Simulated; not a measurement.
# PbSe: levels at named points, part 2 of 4

Aim: the band edges of PbSe at several levels of theory, all at one geometry, and what each level costs.

DFT PBE+D3(BJ), scalar-relativistic, plane waves, PAW. The steps go on from the part before. Steps at another level of theory say so in their titles or inputs.

## (3) The relaxation

input.yaml

```yaml
crystal:
  lattice:
    - [12.21945253, 0.0, 0.0]
    - [0.0, 4.32257765, 0.0]
    - [0.0, 0.0, 4.92457626]
  atoms:
    - { symbol: Pb, position: [0.61878685, 0.75, 0.3765543] }
    - { symbol: Pb, position: [0.88121315, 0.25, 0.8765543] }
    - { symbol: Pb, position: [0.38121315, 0.25, 0.6234457] }
    - { symbol: Pb, position: [0.11878685, 0.75, 0.1234457] }
    - { symbol: Se, position: [0.14855303, 0.25, 0.5091818] }
    - { symbol: Se, position: [0.64855303, 0.25, 0.9908182] }
    - { symbol: Se, position: [0.35144697, 0.75, 0.0091818] }
    - { symbol: Se, position: [0.85144697, 0.75, 0.4908182] }
basis:
  ecutwfc: 420
kpoints:
  mp_grid: { grid: [4, 6, 6] }
hamiltonian:
  xc: pbe
  dispersion: d3bj
scf:
  occupations: { method: gaussian, width: 0.02 }
output:
  forces: true
  stress: true
  eigenvalues: true
relax:
  adjacent_minimum: "off"
  f_tol: 0.005
  max_steps: 80
  cell: { stress_tol: 0.05 }
```

Started as:

```sh
$ dft run input.yaml --threads 4 --pin off --max-ram 10240MiB --backend cpu --events-out ev --progress --plain --runs-dir out
```

The log of the run:

```text
Warning: RAYON_NUM_THREADS=4 ignored (pool sized by the plan → 4); use --threads N
Engine: dft, x86_64-unknown-linux-gnu
Pseudopotentials: kind: paw
Pseudopotential: Pb, paw, valence charge 14, recommended cutoff 420 eV (normal), Pb.paw
Pseudopotential: Se, paw, valence charge 16, recommended cutoff 420 eV (normal), Se.paw
Functional definition: PBE
  parameter kappa = 0.804
  parameter beta = 0.06672455060314922
  exchange = pbe_x(kappa = kappa, mu = beta*pi^2/3)
  correlation = pbe_c(beta = beta)
Crystal: 8 atoms, lattice volume = 260.114 Å³
Basis set: ecut = 420 eV, 5051 PW (Γ), exchange–correlation on 180×60×72 points (8 copies of the dense FFT grid, shifted against one another)
Bands: 72, of which v1, the nominal top of the filled ones, is band 60 counted from 1 (59 counted from 0)
Symmetry: 8 space group operations
Space group: Pnma (ITA 62), of the structure as read, at distance tolerance 6.4e-5 Å
k-points: 48 of 144
Non-local potential: Pb, projectors of the file, l = 0: 2, l = 1: 2, l = 2: 2, l = 3: 2
Non-local potential: Se, projectors of the file, l = 0: 2, l = 1: 2, l = 2: 3, l = 3: 1
PAW form: soft (Blöchl's): semilocal exchange-correlation on the pseudo side does not see the compensation charge
PAW one-centre angular grid: Pb, 590 points (default); XC on 64 Gauss nodes
PAW one-centre angular grid: Se, 590 points (default); XC on 64 Gauss nodes
Initial density: superposition of atomic densities (neutral atoms: chi_scale 0, normalization atom), corrected by the library's trained network
Initial wavefunctions: pseudopotential atomic-orbital guess
Functional: x = pbe(κ = 0.804, μ = 0.2195149727645171), c = pbe(β = 0.06672455060314922)
SCF iter   1: F=—  HF=-69508.567908 eV  |F-HF|=—  |Δ(HF+E_count)|=         —  Δρ=1.05e-3  dr2=3.16e-3  ethr=1.77e-3  ⟨swp⟩=6.3  Hψ=12873  notcnv=0  defer=6
preconditioner: auto → Resta (q_TF=auto, 2.398 Å⁻¹)  ε∞=3.1  [insulator: Δε(μ)=1.149 eV  Ē_g=14.184 eV  σ=0.020 eV  W_gap=1.00  n_scr=56 (ndim 8)  ℏωp=20.6 eV  f_vac=0.021  D(μ)=0.00/eV (n_scr^D=0)  ε∞_Penn≈3.1]
SCF iter   2: F=—  HF=-69508.564314 eV  |F-HF|=—  |Δ(HF+E_count)|=   3.59e-3  Δρ=5.44e-4  dr2=6.50e-4  ethr=2.63e-6  ⟨swp⟩=2.0  Hψ=6141  notcnv=0  defer=224
SCF iter   3: F=—  HF=-69508.564694 eV  |F-HF|=—  |Δ(HF+E_count)|=   3.81e-4  Δρ=2.34e-4  dr2=1.30e-4  ethr=5.42e-7  ⟨swp⟩=2.4  Hψ=5000  notcnv=0  defer=224
SCF iter   4: F=—  HF=-69508.564829 eV  |F-HF|=—  |Δ(HF+E_count)|=   1.35e-4  Δρ=6.13e-5  dr2=1.05e-5  ethr=1.08e-7  ⟨swp⟩=2.0  Hψ=4134  notcnv=0  defer=224
SCF iter   5: F=—  HF=-69508.564958 eV  |F-HF|=—  |Δ(HF+E_count)|=   1.29e-4  Δρ=2.06e-5  dr2=1.64e-6  ethr=8.75e-9  ⟨swp⟩=2.0  Hψ=6054  notcnv=0  defer=224
SCF iter   6: F=—  HF=-69508.564959 eV  |F-HF|=—  |Δ(HF+E_count)|=   5.22e-7  Δρ=6.82e-6  dr2=1.27e-7  ethr=1.36e-9  ⟨swp⟩=2.0  Hψ=6054  notcnv=0  defer=224
SCF iter   7: F=-69508.564959 eV  HF=-69508.564959 eV  |F-HF|=1.57e-9  |Δ(HF+E_count)|=   2.31e-7  Δρ=2.36e-6  dr2=1.26e-8  ethr=8.33e-11  ⟨swp⟩=9.3  Hψ=14501  notcnv=0
SCF 1 converged in 7 iterations: F = -69508.564959 eV  dr2 = 1.26e-8
relax step   1: F+E_penalty+E_count = -69508.56495914 eV  Δ(F+E_penalty+E_count) = +0.000e0 eV  max|allowed force component| = 3.126e-1 eV/Å  Δτ_max = 0.0000 Å  P = -1.522 GPa  Ω = 260.114 Å³  (7 SCF iters, dr2 threshold 1.00e-7 eV, accepted)
Crystal: 8 atoms, lattice volume = 246.361 Å³
Basis set: ecut = 420 eV, 4805 PW (Γ), exchange–correlation on 180×60×72 points (8 copies of the dense FFT grid, shifted against one another)
Initial density: handed on by an earlier stage of this run
Initial wavefunctions: those handed on with the density
iter 1 solved again at ethr=9.29e-5 eV; its pass at ethr=3.10e-3 eV (dr2=1.11e-1 eV) is discarded
SCF iter   1: F=—  HF=-69508.821546 eV  |F-HF|=—  |Δ(HF+E_count)|=         —  Δρ=8.04e-3  dr2=1.10e-1  ethr=9.29e-5  ⟨swp⟩=3.3  Hψ=17830  notcnv=0
preconditioner: auto → Resta (q_TF=auto, 2.420 Å⁻¹)  ε∞=3.2  [insulator: Δε(μ)=1.178 eV  Ē_g=14.392 eV  σ=0.020 eV  W_gap=1.00  n_scr=56 (ndim 8)  ℏωp=21.2 eV  f_vac=0.011  D(μ)=0.00/eV (n_scr^D=0)  ε∞_Penn≈3.2]
SCF iter   2: F=—  HF=-69508.806711 eV  |F-HF|=—  |Δ(HF+E_count)|=   1.48e-2  Δρ=4.31e-3  dr2=3.55e-2  ethr=9.16e-5  ⟨swp⟩=2.1  Hψ=4039  notcnv=0
SCF iter   3: F=—  HF=-69508.804748 eV  |F-HF|=—  |Δ(HF+E_count)|=   1.96e-3  Δρ=5.96e-4  dr2=1.00e-3  ethr=2.96e-5  ⟨swp⟩=3.5  Hψ=6106  notcnv=0
SCF iter   4: F=—  HF=-69508.805084 eV  |F-HF|=—  |Δ(HF+E_count)|=   3.37e-4  Δρ=1.85e-4  dr2=8.52e-5  ethr=8.37e-7  ⟨swp⟩=2.0  Hψ=6406  notcnv=0
SCF iter   5: F=—  HF=-69508.805243 eV  |F-HF|=—  |Δ(HF+E_count)|=   1.59e-4  Δρ=8.47e-5  dr2=1.66e-5  ethr=7.10e-8  ⟨swp⟩=2.0  Hψ=6336  notcnv=0
SCF iter   6: F=—  HF=-69508.805254 eV  |F-HF|=—  |Δ(HF+E_count)|=   1.10e-5  Δρ=2.38e-5  dr2=2.02e-6  ethr=1.39e-8  ⟨swp⟩=2.0  Hψ=6336  notcnv=0
SCF iter   7: F=-69508.805256 eV  HF=-69508.805256 eV  |F-HF|=1.67e-7  |Δ(HF+E_count)|=   2.04e-6  Δρ=6.69e-6  dr2=1.01e-7  ethr=6.67e-10  ⟨swp⟩=7.0  Hψ=15831  notcnv=0
SCF 2 converged in 7 iterations: F = -69508.805256 eV  dr2 = 1.01e-7
relax step   2: F+E_penalty+E_count = -69508.80525649 eV  Δ(F+E_penalty+E_count) = -2.403e-1 eV  max|allowed force component| = 2.400e-1 eV/Å  Δτ_max = 0.1971 Å  P = +0.148 GPa  Ω = 246.361 Å³  energy of the carried Pulay correction = +1.341e-3 eV  (7 SCF iters, dr2 threshold 8.00e-7 eV, accepted)
Crystal: 8 atoms, lattice volume = 235.626 Å³
Basis set: ecut = 420 eV, 4613 PW (Γ), exchange–correlation on 180×60×72 points (8 copies of the dense FFT grid, shifted against one another)
iter 1 solved again at ethr=3.45e-5 eV; its pass at ethr=3.10e-3 eV (dr2=4.14e-2 eV) is discarded
SCF iter   1: F=—  HF=-69508.951858 eV  |F-HF|=—  |Δ(HF+E_count)|=         —  Δρ=4.85e-3  dr2=4.24e-2  ethr=3.45e-5  ⟨swp⟩=3.1  Hψ=19073  notcnv=0
preconditioner: auto → Resta (q_TF=auto, 2.438 Å⁻¹)  ε∞=3.2  [insulator: Δε(μ)=1.077 eV  Ē_g=14.443 eV  σ=0.020 eV  W_gap=1.00  n_scr=56 (ndim 8)  ℏωp=21.6 eV  f_vac=0.007  D(μ)=0.00/eV (n_scr^D=0)  ε∞_Penn≈3.2]
SCF iter   2: F=—  HF=-69508.946176 eV  |F-HF|=—  |Δ(HF+E_count)|=   5.68e-3  Δρ=2.64e-3  dr2=1.52e-2  ethr=3.45e-5  ⟨swp⟩=2.0  Hψ=4034  notcnv=0
SCF iter   3: F=—  HF=-69508.944689 eV  |F-HF|=—  |Δ(HF+E_count)|=   1.49e-3  Δρ=3.09e-4  dr2=2.52e-4  ethr=1.26e-5  ⟨swp⟩=3.0  Hψ=4957  notcnv=0
SCF iter   4: F=—  HF=-69508.944928 eV  |F-HF|=—  |Δ(HF+E_count)|=   2.39e-4  Δρ=1.11e-4  dr2=2.68e-5  ethr=2.10e-7  ⟨swp⟩=2.0  Hψ=6336  notcnv=0
SCF iter   5: F=—  HF=-69508.944931 eV  |F-HF|=—  |Δ(HF+E_count)|=   2.56e-6  Δρ=4.39e-5  dr2=3.84e-6  ethr=2.24e-8  ⟨swp⟩=2.0  Hψ=6336  notcnv=0
SCF iter   6: F=-69508.944935 eV  HF=-69508.944935 eV  |F-HF|=2.75e-7  |Δ(HF+E_count)|=   4.38e-6  Δρ=1.10e-5  dr2=3.92e-7  ethr=6.67e-10  ⟨swp⟩=7.4  Hψ=16702  notcnv=0
SCF 3 converged in 6 iterations: F = -69508.944935 eV  dr2 = 3.92e-7
relax step   3: F+E_penalty+E_count = -69508.94493542 eV  Δ(F+E_penalty+E_count) = -1.397e-1 eV  max|allowed force component| = 2.238e-1 eV/Å  Δτ_max = 0.1377 Å  P = +0.154 GPa  Ω = 235.626 Å³  energy of the carried Pulay correction = +2.477e-3 eV  (6 SCF iters, dr2 threshold 8.00e-7 eV, accepted)
[... from here on, the SCF cycles and remarks between the steps are left out ...]
relax step   4: F+E_penalty+E_count = -69509.02661939 eV  Δ(F+E_penalty+E_count) = -8.168e-2 eV  max|allowed force component| = 1.671e-1 eV/Å  Δτ_max = 0.1720 Å  P = +1.998 GPa  Ω = 221.491 Å³  energy of the carried Pulay correction = +4.112e-3 eV  (6 SCF iters, dr2 threshold 8.00e-7 eV, accepted)
relax step   5: F+E_penalty+E_count = -69509.12315142 eV  Δ(F+E_penalty+E_count) = -9.653e-2 eV  max|allowed force component| = 8.508e-2 eV/Å  Δτ_max = 0.1246 Å  P = -0.131 GPa  Ω = 229.681 Å³  energy of the carried Pulay correction = +3.144e-3 eV  (6 SCF iters, dr2 threshold 8.00e-7 eV, accepted)
relax step   6: F+E_penalty+E_count = -69509.18600788 eV  Δ(F+E_penalty+E_count) = -6.286e-2 eV  max|allowed force component| = 8.392e-2 eV/Å  Δτ_max = 0.1977 Å  P = +0.012 GPa  Ω = 230.174 Å³  energy of the carried Pulay correction = +3.088e-3 eV  (6 SCF iters, dr2 threshold 4.52e-7 eV, accepted)
relax step   7: F+E_penalty+E_count = -69509.26911729 eV  Δ(F+E_penalty+E_count) = -8.311e-2 eV  max|allowed force component| = 1.084e-1 eV/Å  Δτ_max = 0.1952 Å  P = -0.281 GPa  Ω = 232.328 Å³  energy of the carried Pulay correction = +2.844e-3 eV  (6 SCF iters, dr2 threshold 8.00e-7 eV, accepted)
relax step   8: F+E_penalty+E_count = -69509.35052237 eV  Δ(F+E_penalty+E_count) = -8.141e-2 eV  max|allowed force component| = 6.327e-2 eV/Å  Δτ_max = 0.1944 Å  P = -0.322 GPa  Ω = 232.439 Å³  energy of the carried Pulay correction = +2.831e-3 eV  (6 SCF iters, dr2 threshold 8.00e-7 eV, accepted)
relax step   9: F+E_penalty+E_count = -69509.36334378 eV  Δ(F+E_penalty+E_count) = -1.282e-2 eV  max|allowed force component| = 6.970e-3 eV/Å  Δτ_max = 0.0634 Å  P = +0.115 GPa  Ω = 230.273 Å³  energy of the carried Pulay correction = +3.077e-3 eV  (6 SCF iters, dr2 threshold 5.63e-7 eV, accepted)
relax step  10: F+E_penalty+E_count = -69509.36373498 eV  Δ(F+E_penalty+E_count) = -3.912e-4 eV  max|allowed force component| = 1.326e-3 eV/Å  Δτ_max = 0.0108 Å  P = +0.000 GPa  Ω = 230.786 Å³  energy of the carried Pulay correction = +3.018e-3 eV  (5 SCF iters, dr2 threshold 4.67e-8 eV, accepted)
Basis set: ecut = 420 eV, 4513 PW (Γ), exchange–correlation on 180×60×60 points (8 copies of the dense FFT grid, shifted against one another)
Initial wavefunctions: pseudopotential atomic-orbital guess (no wavefunctions were taken with the density)
iter 1 solved again at ethr=1.39e-7 eV; its pass at ethr=3.10e-3 eV (dr2=1.67e-4 eV) is discarded
SCF iter   1: F=—  HF=-69509.360171 eV  |F-HF|=—  |Δ(HF+E_count)|=         —  Δρ=2.12e-4  dr2=6.01e-6  ethr=1.39e-7  ⟨swp⟩=3.1  Hψ=23356  notcnv=0
preconditioner: auto → Resta (q_TF=auto, 2.447 Å⁻¹)  ε∞=3.3  [insulator: Δε(μ)=0.306 eV  Ē_g=14.479 eV  σ=0.020 eV  W_gap=1.00  n_scr=56 (ndim 8)  ℏωp=21.9 eV  f_vac=0.021  D(μ)=0.00/eV (n_scr^D=0)  ε∞_Penn≈3.3]
SCF iter   2: F=—  HF=-69509.361488 eV  |F-HF|=—  |Δ(HF+E_count)|=   1.32e-3  Δρ=1.08e-4  dr2=1.57e-6  ethr=5.01e-9  ⟨swp⟩=2.0  Hψ=6332  notcnv=0
SCF iter   3: F=—  HF=-69509.361887 eV  |F-HF|=—  |Δ(HF+E_count)|=   3.99e-4  Δρ=1.89e-5  dr2=9.07e-8  ethr=1.31e-9  ⟨swp⟩=2.4  Hψ=5103  notcnv=0
SCF iter   4: F=—  HF=-69509.361898 eV  |F-HF|=—  |Δ(HF+E_count)|=   1.12e-5  Δρ=2.91e-6  dr2=5.93e-9  ethr=7.56e-11  ⟨swp⟩=2.0  Hψ=6336  notcnv=0
SCF iter   5: F=—  HF=-69509.361898 eV  |F-HF|=—  |Δ(HF+E_count)|=   1.41e-7  Δρ=4.71e-7  dr2=5.34e-10  ethr=4.95e-12  ⟨swp⟩=3.0  Hψ=6338  notcnv=0
SCF iter   6: F=-69509.361898 eV  HF=-69509.361898 eV  |F-HF|=2.04e-10  |Δ(HF+E_count)|=   3.64e-9  Δρ=1.45e-7  dr2=5.88e-11  ethr=1.00e-12  ⟨swp⟩=4.9  Hψ=11045  notcnv=0
SCF 11 converged in 6 iterations: F = -69509.361898 eV  dr2 = 5.88e-11
relax step  11: F+E_penalty+E_count = -69509.36189806 eV  Δ(F+E_penalty+E_count) = +1.837e-3 eV  max|allowed force component| = 1.336e-3 eV/Å  Δτ_max = 0.0000 Å  P = -0.007 GPa  Ω = 230.786 Å³  stress off target by 1.30e-2 GPa  SCF on the basis re-selected at this cell (its energy is not comparable with the rows above)  (6 SCF iters)
basis re-selected at this cell: Δ(F+E_penalty+E_count) = +1.837e-3 eV, ΔP = -0.007 GPa vs the last step (what re-selecting the basis moved, of the pressure what is left beyond the Pulay correction that the steps carried, after the strain that the cell walked since its last selection, with what the two solves' SCF thresholds leave and, on support functions, any second-order correction that the steps lacked; it is no measure of the basis error at this ecutwfc). The dense FFT grid was sized anew with the basis: this SCF ran on 90×30×30 points, the steps before it on 90×30×36, so part of this shift can come from that change (see relax.cell in the input reference). This SCF's stress stands 1.30e-2 GPa from its target on what of the cell is left free (relax.cell.stress_tol is 5.00e-2 GPa) and its largest allowed force component is 1.34e-3 eV/Å (relax.f_tol is 5.00e-3 eV/Å): within both
SCF converged after 6 iterations
Free energy (F): -69509.361898 eV
Harris-Foulkes:  -69509.361898 eV  (|F-HF|=2.04e-10)
Internal energy: -69509.361898 eV  (E = F + TS)
E sigma→0 (E₀):  -69509.361898 eV
Fermi energy:    9.081970 eV
--- Per-component energies (eV) ---
  E_band       = -1709.825198
  E_kinetic    = 1624.344683
  E_local      = -14149.634555  (includes V_loc(G=0)·N_el)
  E_nonlocal   = -983.751829
  E_hartree    = 6586.421810
  E_xc         = -1303.076295
  E_vxc        = -925.838077  (∫ρ·V_xc dr)
  E_paw        = -49258.638892  (= ΣΔE_a)
  E_vpaw       = -447.786883  (= ΣTr[D̂ρ^β])
  E_aug_tail   = -0.002497  (compensation charges beyond the density's cutoff)
  E_ewald      = -12022.095678
  E_disp       = -2.928644  (pairwise vdW)
  E_smearing   = -0.000000  (= −TS)
  E_closure    = 0.000000  (closes the sum)
  Σ components = -69509.361898   (vs F -69509.361898, Δ=0.00e0)
--- Forces (eV/Å), atoms counted from 1 ---
  atom   1  Pb    -0.00006457     0.00000000    -0.00133577
  atom   2  Pb     0.00006457     0.00000000    -0.00133577
  atom   3  Pb     0.00006457     0.00000000     0.00133577
  atom   4  Pb    -0.00006457     0.00000000     0.00133577
  atom   5  Se     0.00012725     0.00000000     0.00119412
  atom   6  Se     0.00012725     0.00000000    -0.00119412
  atom   7  Se    -0.00012725     0.00000000     0.00119412
  atom   8  Se    -0.00012725     0.00000000    -0.00119412
  max |Σ_I F_I| component: 5.42e-20 eV/Å
--- Stress (GPa, compression-positive) ---
       -0.006333       0.000000       0.000000
        0.000000      -0.000691       0.000000
        0.000000       0.000000      -0.012998
  P = ⅓ Tr σ = -0.0067 GPa (-0.067 kbar)
--- Band table (eV; the first three rows and the last of 48) ---
  k-point 0: bands = ["-38.2689", "-38.2689", "-38.2689", "-38.2689", "-38.2684", "-38.2683", "-38.2683", "-38.2683", "-38.2666", "-38.2666", "-38.2666", "-38.2666", "-38.2662", "-38.2661", "-38.2661", "-38.2661", "-38.2661", "-38.2661", "-38.2661", "-38.2660", "-8.0237", "-7.9466", "-7.9466", "-7.9213", "-7.9125", "-7.9125", "-7.9041", "-7.9041", "-7.9038", "-7.9000", "-7.8996", "-7.8904", "-7.8903", "-7.8830", "-7.8829", "-7.8829", "-7.8829", "-7.8811", "-7.8605", "-7.8605", "-4.6159", "-4.0167", "-4.0166", "-3.2065", "1.5693", "1.5739", "1.5742", "2.6233", "3.9960", "5.7294", "5.7329", "6.3545", "6.3546", "6.3578", "6.3579", "7.0739", "7.0764", "7.0767", "7.3156", "7.3160", "11.3267", "11.3273", "12.6514", "13.5009", "13.5010", "13.6261", "13.6282", "13.6290", "13.6765", "13.6769", "13.6770", "13.6774"]
  k-point 1: bands = ["-38.2689", "-38.2689", "-38.2689", "-38.2689", "-38.2683", "-38.2683", "-38.2683", "-38.2683", "-38.2666", "-38.2666", "-38.2666", "-38.2666", "-38.2662", "-38.2661", "-38.2661", "-38.2661", "-38.2661", "-38.2661", "-38.2661", "-38.2660", "-8.0082", "-7.9395", "-7.9395", "-7.9139", "-7.9070", "-7.9069", "-7.9042", "-7.9041", "-7.9039", "-7.9021", "-7.9021", "-7.9009", "-7.8952", "-7.8883", "-7.8842", "-7.8842", "-7.8768", "-7.8768", "-7.8663", "-7.8632", "-4.4773", "-3.9209", "-3.9208", "-3.2001", "1.2003", "1.2004", "1.2143", "2.1861", "4.1784", "5.9623", "6.1380", "6.5685", "6.5685", "6.5968", "6.5969", "6.8647", "7.2423", "7.5085", "7.5863", "7.5867", "10.9298", "10.9301", "12.2522", "12.5896", "12.5896", "12.6322", "12.7734", "12.8052", "12.8055", "13.3709", "13.6783", "14.2387"]
  k-point 2: bands = ["-38.2689", "-38.2689", "-38.2689", "-38.2689", "-38.2683", "-38.2683", "-38.2683", "-38.2683", "-38.2666", "-38.2666", "-38.2666", "-38.2666", "-38.2662", "-38.2661", "-38.2661", "-38.2661", "-38.2661", "-38.2661", "-38.2661", "-38.2660", "-7.9727", "-7.9286", "-7.9286", "-7.9175", "-7.9175", "-7.9147", "-7.9126", "-7.9034", "-7.9015", "-7.9005", "-7.9005", "-7.8965", "-7.8925", "-7.8832", "-7.8799", "-7.8788", "-7.8788", "-7.8725", "-7.8725", "-7.8707", "-4.0971", "-3.6990", "-3.6989", "-3.2802", "0.5067", "0.5069", "0.7035", "1.3469", "4.6964", "6.2634", "6.5900", "7.0587", "7.1025", "7.1026", "7.1195", "7.1197", "7.5486", "8.2693", "8.2696", "8.3565", "9.9847", "9.9848", "10.4856", "11.3015", "11.3382", "11.3385", "11.3684", "11.3687", "11.6219", "12.1914", "13.1164", "13.9989"]
  k-point 47: bands = ["-38.2689", "-38.2689", "-38.2689", "-38.2689", "-38.2683", "-38.2683", "-38.2683", "-38.2683", "-38.2665", "-38.2665", "-38.2665", "-38.2665", "-38.2662", "-38.2662", "-38.2662", "-38.2662", "-38.2661", "-38.2661", "-38.2661", "-38.2661", "-8.0074", "-8.0074", "-8.0074", "-8.0074", "-7.9131", "-7.9131", "-7.9131", "-7.9131", "-7.8894", "-7.8894", "-7.8894", "-7.8894", "-7.8699", "-7.8699", "-7.8699", "-7.8699", "-7.8601", "-7.8601", "-7.8601", "-7.8601", "-3.1918", "-3.1918", "-3.1918", "-3.1918", "1.2257", "1.2257", "1.2257", "1.2257", "4.1985", "4.1985", "4.1985", "4.1985", "5.4033", "5.4033", "5.4033", "5.4033", "6.7162", "6.7162", "6.7162", "6.7162", "12.7453", "12.7453", "12.7453", "12.7453", "13.0612", "13.0612", "13.0612", "13.0612", "14.6251", "14.6251", "14.6251", "14.6251"]
--- Relaxed structure (10 steps of the walk, 10 accepted, 1 SCFs on fresh bases) ---
  F+E_penalty+E_count = -69509.36189806 eV   max|allowed force component| = 1.336e-3 eV/Å   (the final SCF, on the basis selected at the relaxed cell)
  cell:  # Å, volume = 230.7857 Å³
    - [12.268580208817532, 0.0, 0.0]
    - [0.0, 4.336395978955895, 0.0]
    - [0.0, 0.0, 4.337960405837504]
  atoms:
    - { symbol: Pb, position: [0.6250047281631113, 0.75, 0.25070042311784324] }
    - { symbol: Pb, position: [0.874995271836889, 0.25, 0.7507004231178434] }
    - { symbol: Pb, position: [0.37499527183688874, 0.25, 0.7492995768821568] }
    - { symbol: Pb, position: [0.12500472816311126, 0.75, 0.24929957688215681] }
    - { symbol: Se, position: [0.12499358959341679, 0.25, 0.7493813402931312] }
    - { symbol: Se, position: [0.6249935895934169, 0.25, 0.750618659706869] }
    - { symbol: Se, position: [0.3750064104065833, 0.75, 0.2493813402931312] }
    - { symbol: Se, position: [0.8750064104065831, 0.75, 0.2506186597068688] }
```

Wall time 6.9 min (4 threads of Intel Xeon at 2.50GHz (Skylake/Cascade Lake), shared host); peak memory 1.2 GiB.

Relaxation path:

```csv
step,energy from step 1 (eV/cell),largest force component (eV/Å),pressure (GPa),volume (Å³)
1,0.0000,0.3126,-1.52,260.11
2,-0.2403,0.2400,0.15,246.36
3,-0.3800,0.2238,0.15,235.63
4,-0.4617,0.1671,2.00,221.49
5,-0.5582,0.0851,-0.13,229.68
6,-0.6210,0.0839,0.01,230.17
7,-0.7042,0.1084,-0.28,232.33
8,-0.7856,0.0633,-0.32,232.44
9,-0.7984,0.0070,0.12,230.27
10,-0.7988,0.0013,0.00,230.79
11,-0.7969,0.0013,-0.01,230.79
```

Step 1 is the start. Step 11 repeats the geometry before it on a plane-wave basis chosen anew for that cell, so its energy need not be comparable with the rows above.

|  | before | after | change |
| --- | --- | --- | --- |
| a (Å) | 12.219 | 12.269 | +0.4 % |
| b (Å) | 4.323 | 4.336 | +0.3 % |
| c (Å) | 4.925 | 4.338 | -11.9 % |
| volume (Å³/atom) | 32.51 | 28.85 | -11.3 % |
| shortest distance (Å) | 2.898 | 3.067 | +5.8 % |
| space group (0.01 Å) | Pnma | Fm-3m | changed |

Forces and stress were held to the start's 8 operations: a distortion of lower symmetry was not tested.

(Continued in part 3 of 4.)
